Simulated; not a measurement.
**NaRuN3: a trial structure relaxed**

Aim: relax a trial structure of NaRuN3 and see where it ends.

Computed with an electronic-structure code (DFT PBE, scalar-relativistic, plane waves, PAW, unless a step's input says otherwise).

2 further runs of the same task are left out: 1 that didn't finish, 1 set aside as unsound or not needed.

**1. The system as given**

Symmetry: Pm-3m, No. 221, cubic system. The conventional cell has a = 3.954 Å, b = 3.954 Å, c = 3.954 Å, α = 90.00°, β = 90.00°, γ = 90.00°. Around Na (site symmetry m-3m) lie 12 N at 2.80 Å. Ru (site symmetry m-3m) has 6 N at 1.98 Å as nearest neighbours. Around N (site symmetry 4/mmm) lie 2 Ru at 1.98 Å and 4 Na at 2.80 Å.

Structure file:

```cif
data_structure
_symmetry_space_group_name_H-M 'Pm-3m'
_symmetry_Int_Tables_number 221
_cell_length_a 3.9538
_cell_length_b 3.9538
_cell_length_c 3.9538
_cell_angle_alpha 90.000
_cell_angle_beta 90.000
_cell_angle_gamma 90.000
_cell_volume 61.81
loop_
_atom_site_label
_atom_site_type_symbol
_atom_site_symmetry_multiplicity
_atom_site_Wyckoff_symbol
_atom_site_fract_x
_atom_site_fract_y
_atom_site_fract_z
_atom_site_occupancy
Na1 Na 1 b 0.50000 0.50000 0.50000 1
Ru1 Ru 1 a 0.00000 0.00000 0.00000 1
N1 N 3 d 0.50000 0.00000 0.00000 1
```

The cell is invented: perovskite family, tilts a0a0a0 (Pm-3m, No. 221). Lengths come from tabulated atomic sizes and are only a guess.

**2. The guess as it stands, on a coarse mesh**

input.yaml

```yaml
crystal:
  lattice:
    - [3.95379988, 0.0, 0.0]
    - [0.0, 3.95379988, 0.0]
    - [0.0, 0.0, 3.95379988]
  atoms:
    - { symbol: Na, position: [0.5, 0.5, 0.5] }
    - { symbol: Ru, position: [0.0, 0.0, 0.0], spin: 1.0 }
    - { symbol: "N", position: [0.5, 0.0, 0.0] }
    - { symbol: "N", position: [0.0, 0.5, 0.0] }
    - { symbol: "N", position: [0.0, 0.0, 0.5] }
basis:
  ecutwfc: 420
kpoints:
  mp_grid: { grid: [4, 4, 4] }
hamiltonian:
  xc: pbe
scf:
  occupations: { method: gaussian, width: 0.1 }
  lower_state_search: "off"
output:
  forces: true
  stress: true
  eigenvalues: true
  populations: true
magnetization:
  spin_polarized: true
```

Command:

```console
$ dft run input.yaml --threads 1 --pin off --max-ram 2048MiB --backend cpu --events-out ev --progress --plain --runs-dir out
```

Output, cut to the lines that bear on the results:

```text
Warning: RAYON_NUM_THREADS=1 ignored (pool sized by the plan → 1); use --threads N
[...]
Pseudopotentials: kind: paw
Pseudopotential: Na, paw, valence charge 9, recommended cutoff 420 eV (normal), Na.paw
Pseudopotential: Ru, paw, valence charge 16, recommended cutoff 420 eV (normal), Ru.paw
Pseudopotential: N, paw, valence charge 5, recommended cutoff 420 eV (normal), N.paw
Functional definition: PBE
[...]
Crystal: 5 atoms, lattice volume = 61.808 Å³
Basis set: ecut = 420 eV, 1213 PW (Γ), exchange–correlation on 54×54×54 points (8 copies of the dense FFT grid, shifted against one another)
Bands: 26, of which v1, the nominal top of the filled ones, is band 20 counted from 1 (19 counted from 0)
Symmetry: 48 space group operations
Space group: Pm-3m (ITA 221), of the structure as read, at distance tolerance 4.0e-5 Å
Magnetic group: BNS 221.92 (UNI 1594), of the structure as read, at distance tolerance 4.0e-5 Å
k-points: 10 of 64
[...]
Starting moments: Σ|m| = 1 μB on 1 of 5 sites
[...]
SCF iter   1: F=—  HF=-8521.126936 eV  |F-HF|=—  |Δ(HF+E_count)|=         —  Δρ=1.46e-1 (↑1.46e-1 ↓1.12e-1)  dr2=6.07e1  dr2_m=3.36e-1  M=0.193 μB ∫|m|=0.407 μB  β_m=0.30  ethr=3.10e-3  ⟨swp⟩=4.6  Hψ=1844  notcnv=0
[...]
spin=Collinear: Kerker preconditioning applied to the charge; magnetization (m = ρ↑ − ρ↓) channel mixes plain (no charge-response kernel on spin).
[...]
spin=Collinear: Resta preconditioning applied to the charge; magnetization (m = ρ↑ − ρ↓) channel mixes plain (no charge-response kernel on spin).
[...]
WARN: the starting moments were not kept: the SCF closed with an absolute magnetisation of 4.0e-5 μB, where they sum to 1 μB in size (1 site). That is at most 0.1 of that sum. Measured as dr2_m measures the in/out step, that magnetisation stands 4.5e-10 eV from none, at or under the [...]
SCF converged after 17 iterations
Magnetization: -0.0000 μB (20.0000 up, 20.0000 down)
Absolute magnetization: 0.0000 μB (∫|ρ↑−ρ↓|, with the PAW one-centre terms)
Spin contamination: 0.0000 ħ² per cell (⟨S²⟩ above its minimum at these occupations)
Per-site moments (μB) at R_I (Å): [(-1.0195724474058992e-7, 1.1532504664735552), (8.871218354738574e-7, 0.81547122525), (-1.017400459396276e-5, 0.81547122525), (-1.0174004593931355e-5, 0.81547122525), (-1.0174004594154263e-5, 0.81547122525)]
Free energy (F): -8512.480301 eV
[...]
E sigma→0 (E₀):  -8512.471227 eV
Entropy (-TS):   -0.018148 eV (-3.630 meV/atom)
Fermi energy:    8.498347 eV
[...]
--- Forces (eV/Å), atoms counted from 1 ---
  atom   1  Na     0.00000000     0.00000000     0.00000000
  atom   2  Ru    -0.00000000     0.00000000    -0.00000000
  atom   3  N     -0.00000000    -0.00000000    -0.00000000
  atom   4  N      0.00000000    -0.00000000     0.00000000
  atom   5  N      0.00000000    -0.00000000     0.00000000
[...]
--- Stress (GPa, compression-positive) ---
      -10.630504      -0.000000      -0.000000
        0.000000     -10.630504       0.000000
       -0.000000       0.000000     -10.630504
  P = ⅓ Tr σ = -10.6305 GPa (-106.305 kbar)
--- Band table (eV; the first three rows and the last of 20) ---
[... band rows left out ...]
[...]
--- Löwdin populations: 5 sites ---
  site symbol       q [e]    m [muB]
     0     Na      8.2593    -0.0000
     1     Ru     14.8138     0.0000
     2      N      5.5948    -0.0000
     3      N      5.5948    -0.0000
     4      N      5.5948    -0.0000
  spilling = 0.003561 (of n_electrons = 40.000000)
```

Wall time 5 s (1 thread of Arm Neoverse V1, shared host); peak memory 0.3 GiB.

Per atom:

| atom | Löwdin electrons |
| --- | --- |
| Na1 | 8.26 |
| Ru2 | 14.81 |
| N3 | 5.59 |
| N4 | 5.59 |
| N5 | 5.59 |

Read-out: pressure -10.6 GPa, largest force 0.00 eV/Å, gap on this mesh none (metal). A cheap, loose relaxation comes first.

**3. A loose first relaxation**

input.yaml, as its differences from that of step 2:

```diff
@@ -27 +27,6 @@
   spin_polarized: true
+relax:
+  adjacent_minimum: "off"
+  f_tol: 0.04
+  max_steps: 70
+  cell: { stress_tol: 0.4 }
```

Command:

```console
$ dft run input.yaml --threads 1 --pin off --max-ram 2048MiB --backend cpu --events-out ev --progress --plain --runs-dir out
```

Output:

```text
Warning: RAYON_NUM_THREADS=1 ignored (pool sized by the plan → 1); use --threads N
Engine: dft, aarch64-unknown-linux-gnu
Pseudopotentials: kind: paw
Pseudopotential: Na, paw, valence charge 9, recommended cutoff 420 eV (normal), Na.paw
Pseudopotential: Ru, paw, valence charge 16, recommended cutoff 420 eV (normal), Ru.paw
Pseudopotential: N, paw, valence charge 5, recommended cutoff 420 eV (normal), N.paw
Functional definition: PBE
  parameter kappa = 0.804
  parameter beta = 0.06672455060314922
  exchange = pbe_x(kappa = kappa, mu = beta*pi^2/3)
  correlation = pbe_c(beta = beta)
Crystal: 5 atoms, lattice volume = 61.808 Å³
Basis set: ecut = 420 eV, 1213 PW (Γ), exchange–correlation on 54×54×54 points (8 copies of the dense FFT grid, shifted against one another)
Bands: 26, of which v1, the nominal top of the filled ones, is band 20 counted from 1 (19 counted from 0)
Symmetry: 48 space group operations
Space group: Pm-3m (ITA 221), of the structure as read, at distance tolerance 4.0e-5 Å
Magnetic group: BNS 221.92 (UNI 1594), of the structure as read, at distance tolerance 4.0e-5 Å
k-points: 10 of 64
Non-local potential: Na, projectors of the file, l = 0: 3, l = 1: 2, l = 2: 1
Non-local potential: Ru, projectors of the file, l = 0: 3, l = 1: 2, l = 2: 2, l = 3: 1
Non-local potential: N, projectors of the file, l = 0: 2, l = 1: 2, l = 2: 1
PAW form: soft (Blöchl's): semilocal exchange-correlation on the pseudo side does not see the compensation charge
PAW one-centre angular grid: Na, 110 points (default); XC on 64 Gauss nodes
PAW one-centre angular grid: Ru, 590 points (default); XC on 64 Gauss nodes
PAW one-centre angular grid: N, 110 points (default); XC on 64 Gauss nodes
Initial density: superposition of atomic densities (chi_scale 0.1, normalization cell, long waves kept (reshape's long-wave potential 0.01 eV rms))
Starting moments: Σ|m| = 1 μB on 1 of 5 sites
Initial wavefunctions: pseudopotential atomic-orbital guess
Functional: x = pbe(κ = 0.804, μ = 0.2195149727645171), c = pbe(β = 0.06672455060314922)
SCF iter   1: F=—  HF=-8521.126936 eV  |F-HF|=—  |Δ(HF+E_count)|=         —  Δρ=1.46e-1 (↑1.46e-1 ↓1.12e-1)  dr2=6.07e1  dr2_m=3.36e-1  M=0.193 μB ∫|m|=0.407 μB  β_m=0.30  ethr=3.10e-3  ⟨swp⟩=4.6  Hψ=1844  notcnv=0
preconditioner: auto → Kerker (q_TF=auto, 2.537 Å⁻¹)  [metal: Δε(μ)=0.015 eV  Ē_g=10.269 eV  σ=0.100 eV  W_gap=0.09  n_scr=18 (ndim 8)  ℏωp=23.1 eV  f_vac=0.000  D(μ)=2.36/eV (n_scr^D=18)]
spin=Collinear: Kerker preconditioning applied to the charge; magnetization (m = ρ↑ − ρ↓) channel mixes plain (no charge-response kernel on spin).
SCF iter   2: F=—  HF=-8513.087068 eV  |F-HF|=—  |Δ(HF+E_count)|=    8.04e0  Δρ=3.85e-2 (↑3.85e-2 ↓3.04e-2)  dr2=1.86e0  dr2_m=1.58e-1  M=0.150 μB ∫|m|=0.366 μB  β_m=0.30  ethr=3.10e-3  ⟨swp⟩=3.1  Hψ=1259  notcnv=0  defer=28
preconditioner: auto → Resta (q_TF=auto, 2.537 Å⁻¹)  ε∞=7.6  [insulator: Δε(μ)=0.224 eV  Ē_g=9.000 eV  σ=0.100 eV  W_gap=0.74  n_scr=18 (ndim 8)  ℏωp=23.1 eV  f_vac=0.000  D(μ)=2.58/eV (n_scr^D=18)  ε∞_Penn≈7.6]
spin=Collinear: Resta preconditioning applied to the charge; magnetization (m = ρ↑ − ρ↓) channel mixes plain (no charge-response kernel on spin).
SCF iter   3: F=—  HF=-8512.751835 eV  |F-HF|=—  |Δ(HF+E_count)|=   3.35e-1  Δρ=2.48e-2 (↑2.48e-2 ↓2.42e-2)  dr2=7.83e-1  dr2_m=9.07e-2  M=0.126 μB ∫|m|=0.326 μB  β_m=0.30  ethr=3.10e-3  ⟨swp⟩=2.3  Hψ=775  notcnv=0  defer=25
SCF iter   4: F=—  HF=-8512.494367 eV  |F-HF|=—  |Δ(HF+E_count)|=   2.57e-1  Δρ=1.35e-2 (↑1.35e-2 ↓1.06e-2)  dr2=1.32e-1  dr2_m=5.69e-2  M=0.085 μB ∫|m|=0.286 μB  β_m=0.30  ethr=1.96e-3  ⟨swp⟩=2.1  Hψ=951  notcnv=0  defer=26
SCF iter   5: F=—  HF=-8512.490153 eV  |F-HF|=—  |Δ(HF+E_count)|=   4.21e-3  Δρ=1.55e-2 (↑5.10e-3 ↓1.55e-2)  dr2=2.44e-1  dr2_m=3.52e-2  M=0.059 μB ∫|m|=0.253 μB  β_m=0.30  ethr=3.29e-4  ⟨swp⟩=2.1  Hψ=785  notcnv=0  defer=26
SCF iter   6: F=—  HF=-8512.476600 eV  |F-HF|=—  |Δ(HF+E_count)|=   1.36e-2  Δρ=1.11e-2 (↑1.11e-2 ↓4.04e-3)  dr2=7.76e-2  dr2_m=2.27e-2  M=0.040 μB ∫|m|=0.222 μB  β_m=0.30  ethr=3.29e-4  ⟨swp⟩=3.1  Hψ=1114  notcnv=0  defer=20
Mixer restart at iter 6: flushing history
spin-set hold released at iteration 6 (site moments contracting): the magnetisation degrees of freedom join the quasi-Newton model from the next iteration; the mixer history was flushed
SCF iter   7: F=—  HF=-8512.473060 eV  |F-HF|=—  |Δ(HF+E_count)|=   3.54e-3  Δρ=6.30e-3 (↑4.22e-3 ↓6.30e-3)  dr2=1.38e-2  dr2_m=1.37e-2  M=0.027 μB ∫|m|=0.206 μB  β_m=0.32  ethr=1.94e-4  ⟨swp⟩=2.0  Hψ=641  notcnv=0  defer=20
SCF iter   8: F=—  HF=-8512.474048 eV  |F-HF|=—  |Δ(HF+E_count)|=   9.88e-4  Δρ=5.04e-3 (↑5.04e-3 ↓3.17e-3)  dr2=3.59e-3  dr2_m=8.85e-3  M=0.015 μB ∫|m|=0.183 μB  β_m=0.30  ethr=3.46e-5  ⟨swp⟩=1.5  Hψ=583  notcnv=0  defer=20
SCF iter   9: F=—  HF=-8512.477274 eV  |F-HF|=—  |Δ(HF+E_count)|=   3.23e-3  Δρ=2.23e-3 (↑2.13e-3 ↓2.23e-3)  dr2=2.05e-4  dr2_m=2.63e-3  M=-0.015 μB ∫|m|=0.141 μB  β_m=0.55  ethr=8.97e-6  ⟨swp⟩=2.1  Hψ=740  notcnv=0  defer=20
SCF iter  10: F=—  HF=-8512.479083 eV  |F-HF|=—  |Δ(HF+E_count)|=   1.81e-3  Δρ=3.65e-4 (↑3.65e-4 ↓3.19e-4)  dr2=2.62e-5  dr2_m=5.27e-5  M=-0.051 μB ∫|m|=0.077 μB  β_m=0.78  ethr=5.11e-7  ⟨swp⟩=2.2  Hψ=933  notcnv=0  defer=20
SCF iter  11: F=—  HF=-8512.480219 eV  |F-HF|=—  |Δ(HF+E_count)|=   1.14e-3  Δρ=2.06e-4 (↑1.87e-4 ↓2.06e-4)  dr2=1.28e-6  dr2_m=2.09e-5  M=-0.048 μB ∫|m|=0.065 μB  β_m=0.89  ethr=6.56e-8  ⟨swp⟩=2.0  Hψ=902  notcnv=0  defer=20
SCF iter  12: F=—  HF=-8512.480251 eV  |F-HF|=—  |Δ(HF+E_count)|=   3.20e-5  Δρ=1.50e-4 (↑1.50e-4 ↓1.24e-4)  dr2=1.63e-6  dr2_m=1.04e-5  M=-0.042 μB ∫|m|=0.050 μB  β_m=0.94  ethr=3.20e-9  ⟨swp⟩=3.1  Hψ=1063  notcnv=0  defer=20
SCF iter  13: F=—  HF=-8512.480284 eV  |F-HF|=—  |Δ(HF+E_count)|=   3.29e-5  Δρ=9.34e-5 (↑6.10e-5 ↓9.34e-5)  dr2=1.63e-6  dr2_m=3.16e-6  M=-0.025 μB ∫|m|=0.030 μB  β_m=0.97  ethr=3.20e-9  ⟨swp⟩=3.0  Hψ=1013  notcnv=0  defer=20
SCF iter  14: F=—  HF=-8512.480300 eV  |F-HF|=—  |Δ(HF+E_count)|=   1.63e-5  Δρ=2.71e-5 (↑2.11e-5 ↓2.71e-5)  dr2=1.28e-6  dr2_m=9.53e-8  M=-0.004 μB ∫|m|=0.005 μB  β_m=0.99  ethr=3.20e-9  ⟨swp⟩=3.0  Hψ=995  notcnv=0  defer=20
iter 15 did not close the SCF: its close was put off for a magnetic moment that had not settled (scf_convergence_deferred on its scf_iter line)
SCF iter  15: F=-8512.480301 eV  HF=-8512.480301 eV  |F-HF|=3.31e-9  |Δ(HF+E_count)|=   5.83e-7  Δρ=2.73e-6 (↑2.73e-6 ↓2.66e-6)  dr2=1.92e-8  dr2_m=4.78e-10  M=-0.000 μB ∫|m|=0.000 μB  β_m=0.99  ethr=2.50e-10  ⟨swp⟩=5.9  Hψ=2226  notcnv=0
iter 16 did not close the SCF: its close was put off for a magnetic moment that had not settled (scf_convergence_deferred on its scf_iter line)
SCF iter  16: F=-8512.480301 eV  HF=-8512.480301 eV  |F-HF|=2.60e-9  |Δ(HF+E_count)|=   1.07e-8  Δρ=1.12e-6 (↑9.14e-7 ↓1.12e-6)  dr2=4.31e-9  dr2_m=7.40e-11  M=0.000 μB ∫|m|=0.000 μB  β_m=1.00  ethr=4.80e-11  ⟨swp⟩=2.0  Hψ=1462  notcnv=0
SCF iter  17: F=-8512.480301 eV  HF=-8512.480301 eV  |F-HF|=2.78e-10  |Δ(HF+E_count)|=  7.46e-11  Δρ=3.88e-7 (↑3.88e-7 ↓3.47e-7)  dr2=3.84e-10  dr2_m=9.67e-12  M=-0.000 μB ∫|m|=0.000 μB  ethr=1.08e-11  ⟨swp⟩=1.0  Hψ=1400  notcnv=0
WARN: the starting moments were not kept: the SCF closed with an absolute magnetisation of 4.0e-5 μB, where they sum to 1 μB in size (1 site). That is at most 0.1 of that sum. Measured as dr2_m measures the in/out step, that magnetisation stands 4.5e-10 eV from none, at or under the dr2_threshold of 1.0e-7 eV: it is no larger than a step whose dr2_m would equal this threshold. The system may hold no moment; this SCF shows only that its start led to no more than that. To try another start: raise the starting moments (crystal.atoms[].spin, magnetization.per_species, magnetization.initial_magnetization, or on a non-collinear deck that types none of these the spinor_matrix: blocks that start its atoms; where the total moment is fixed, keep their sum and leave initial_magnetization as it is; typed ones take the place of any that the run laid by itself, positive ones on a crystal's lanthanoids without a Hubbard term where scf.initial_density.shell_occupations: [] is typed) or, if the notice of its spin-set hold's release reads "site moments contracting" or "site moments show no strong build", lengthen the hold (scf.mixing.spin_hold: { on: { confirm: 4 } }). Each may lead to a state that holds a moment. A second SCF, from the converged charge density, with the starting moments and any scf.initial_density.shell_occupations laid on it anew, would have followed, and was not run: the deck does not ask for one (magnetization.retry_lost_moments is false, the default). To let it run, set magnetization.retry_lost_moments: true and run the deck again, where that key's refused combinations let it; where memory then withholds it, that run's warning says so.
SCF 1 converged in 17 iterations: F = -8512.480301 eV  dr2 = 3.84e-10
relax step   1: F+E_penalty+E_count = -8512.48030084 eV  Δ(F+E_penalty+E_count) = +0.000e0 eV  max|allowed force component| = 1.217e-28 eV/Å  Δτ_max = 0.0000 Å  P = -10.631 GPa  Ω = 61.808 Å³  (17 SCF iters, dr2 threshold 1.00e-7 eV, accepted)
[... 27 lines left out ...]
relax step   2: F+E_penalty+E_count = -8512.63140897 eV  Δ(F+E_penalty+E_count) = -1.511e-1 eV  max|allowed force component| = 5.764e-29 eV/Å  Δτ_max = 0.0000 Å  P = -1.537 GPa  Ω = 58.246 Å³  energy of the carried Pulay correction = +1.023e-2 eV  (11 SCF iters, dr2 threshold 5.00e-7 eV, accepted)
[... 19 lines left out ...]
relax step   3: F+E_penalty+E_count = -8512.63545594 eV  Δ(F+E_penalty+E_count) = -4.047e-3 eV  max|allowed force component| = 6.541e-30 eV/Å  Δτ_max = 0.0000 Å  P = +0.198 GPa  Ω = 57.684 Å³  energy of the carried Pulay correction = +1.190e-2 eV  (9 SCF iters, dr2 threshold 5.00e-7 eV, accepted)
[... 11 lines left out ...]
relax step   4: F+E_penalty+E_count = -8512.62724054 eV  Δ(F+E_penalty+E_count) = +8.215e-3 eV  max|allowed force component| = 1.182e-29 eV/Å  Δτ_max = 0.0000 Å  P = -0.043 GPa  Ω = 57.684 Å³  stress off target by 4.29e-2 GPa  SCF on the basis re-selected at this cell (its energy is not comparable with the rows above)  (5 SCF iters)
basis re-selected at this cell: Δ(F+E_penalty+E_count) = +8.215e-3 eV, ΔP = -0.241 GPa vs the last step (what re-selecting the basis moved, of the pressure what is left beyond the Pulay correction that the steps carried, after the strain that the cell walked since its last selection, with what the two solves' SCF thresholds leave and, on support functions, any second-order correction that the steps lacked; it is no measure of the basis error at this ecutwfc). This SCF's stress stands 4.29e-2 GPa from its target on what of the cell is left free (relax.cell.stress_tol is 4.00e-1 GPa) and its largest allowed force component is 1.18e-29 eV/Å (relax.f_tol is 4.00e-2 eV/Å): within both
SCF converged after 5 iterations
Magnetization: -0.0000 μB (20.0000 up, 20.0000 down)
Absolute magnetization: 0.0000 μB (∫|ρ↑−ρ↓|, with the PAW one-centre terms)
Spin contamination: 0.0000 ħ² per cell (⟨S²⟩ above its minimum at these occupations)
Per-site moments (μB) at R_I (Å): [(2.21822841863599e-8, 1.1270118435489345), (1.5682048457063107e-6, 0.7969177170510039), (-2.2382151777725333e-6, 0.7969177170510039), (-2.2382151779658754e-6, 0.7969177170510039), (-2.2382151778304437e-6, 0.7969177170510039)]
Free energy (F): -8512.627241 eV
Harris-Foulkes:  -8512.627241 eV  (|F-HF|=4.31e-10)
Internal energy: -8512.615250 eV  (E = F + TS)
E sigma→0 (E₀):  -8512.621245 eV
Entropy (-TS):   -0.011991 eV (-2.398 meV/atom)
Fermi energy:    9.508916 eV
--- Per-component energies (eV) ---
  E_band       = -430.516285
  E_kinetic    = 1011.526522
  E_local      = -3708.203232  (includes V_loc(G=0)·N_el)
  E_nonlocal   = 590.374577
  E_hartree    = 1249.839817
  E_xc         = -405.535140
  E_vxc        = -512.680929  (∫ρ·V_xc dr)
  E_paw        = -4100.324319  (= ΣΔE_a)
  E_vpaw       = -311.212194  (= ΣTr[D̂ρ^β])
  E_aug_tail   = 0.000065  (compensation charges beyond the density's cutoff)
  E_ewald      = -3150.293540
  E_smearing   = -0.011991  (= −TS)
  E_closure    = 0.000000  (closes the sum)
  Σ components = -8512.627241   (vs F -8512.627241, Δ=0.00e0)
--- Forces (eV/Å), atoms counted from 1 ---
  atom   1  Na     0.00000000    -0.00000000    -0.00000000
  atom   2  Ru     0.00000000    -0.00000000     0.00000000
  atom   3  N      0.00000000    -0.00000000     0.00000000
  atom   4  N      0.00000000    -0.00000000     0.00000000
  atom   5  N     -0.00000000     0.00000000    -0.00000000
  max |Σ_I F_I| component: 1.98e-29 eV/Å
--- Stress (GPa, compression-positive) ---
       -0.042949      -0.000000      -0.000000
       -0.000000      -0.042949       0.000000
       -0.000000       0.000000      -0.042949
  P = ⅓ Tr σ = -0.0429 GPa (-0.429 kbar)
--- Band table (eV; the first three rows and the last of 20) ---
  k-point 0 ↑: bands = ["-65.7375", "-41.4239", "-35.6621", "-35.6621", "-35.6621", "-13.3415", "-13.3415", "-13.3415", "-6.0294", "-4.5815", "-4.5815", "5.8284", "5.8284", "5.8284", "6.2477", "6.2477", "6.2477", "8.6978", "8.6978", "8.6978", "9.3018", "9.3018", "9.3018", "10.3236", "10.3236", "15.0862"]
[... 3 lines left out ...]
--- Relaxed structure (3 steps of the walk, 3 accepted, 1 SCFs on fresh bases) ---
  F+E_penalty+E_count = -8512.62724054 eV   max|allowed force component| = 1.182e-29 eV/Å   (the final SCF, on the basis selected at the relaxed cell)
  cell:  # Å, volume = 57.6844 Å³
    - [3.863843476610928, -3.209883240645393e-34, 5.135813185032629e-34]
    - [1.2839532962581574e-34, 3.863843476610928, -1.2839532962581572e-34]
    - [-7.7037197775489426e-34, -1.2839532962581572e-34, 3.863843476610928]
  atoms:
    - { symbol: Na, position: [0.5, 0.5, 0.5] }
    - { symbol: Ru, position: [-1.8445179179747437e-33, 2.5979125605275656e-34, 4.546346980924661e-35] }
    - { symbol: N, position: [0.5, -4.546346980924219e-34, 1.104112838224191e-34] }
    - { symbol: N, position: [-4.156660096842836e-34, 0.5, 1.1041128382242653e-34] }
    - { symbol: N, position: [8.832902705795657e-34, -6.494781401317256e-35, 0.5] }
--- Löwdin populations: 5 sites ---
  site symbol       q [e]    m [muB]
     0     Na      8.2532     0.0000
     1     Ru     14.7885     0.0000
     2      N      5.6040    -0.0000
     3      N      5.6040    -0.0000
     4      N      5.6040    -0.0000
  spilling = 0.003656 (of n_electrons = 40.000000)
```

Wall time 14 s (1 thread of Arm Neoverse V1, shared host); peak memory 0.31 GiB.

Step by step:

| step | E - E(step 1) (eV/cell) | largest force component (eV/Å) | pressure (GPa) | volume (Å³) |
| --- | --- | --- | --- | --- |
| 1 | 0.0000 | 0.0000 | -10.63 | 61.81 |
| 2 | -0.1511 | 0.0000 | -1.54 | 58.25 |
| 3 | -0.1552 | 0.0000 | 0.20 | 57.68 |
| 4 | -0.1469 | 0.0000 | -0.04 | 57.68 |

Step 1 is the start. Step 4 repeats the geometry before it on a plane-wave basis chosen anew for that cell, so its energy need not be comparable with the rows above.

|  | before | after | change |
| --- | --- | --- | --- |
| a (Å) | 3.954 | 3.864 | -2.3 % |
| b (Å) | 3.954 | 3.864 | -2.3 % |
| c (Å) | 3.954 | 3.864 | -2.3 % |
| volume (Å³/atom) | 12.36 | 11.54 | -6.7 % |
| shortest distance (Å) | 1.977 | 1.932 | -2.3 % |
| space group (0.01 Å) | Pm-3m | Pm-3m | same |

The run keeps the 48 symmetry operations of the start, so it could not have lowered the symmetry.

Site by site:

| atom | Löwdin electrons |
| --- | --- |
| Na1 | 8.25 |
| Ru2 | 14.79 |
| N3 | 5.60 |
| N4 | 5.60 |
| N5 | 5.60 |

(Part 1 of 2 ends here.)
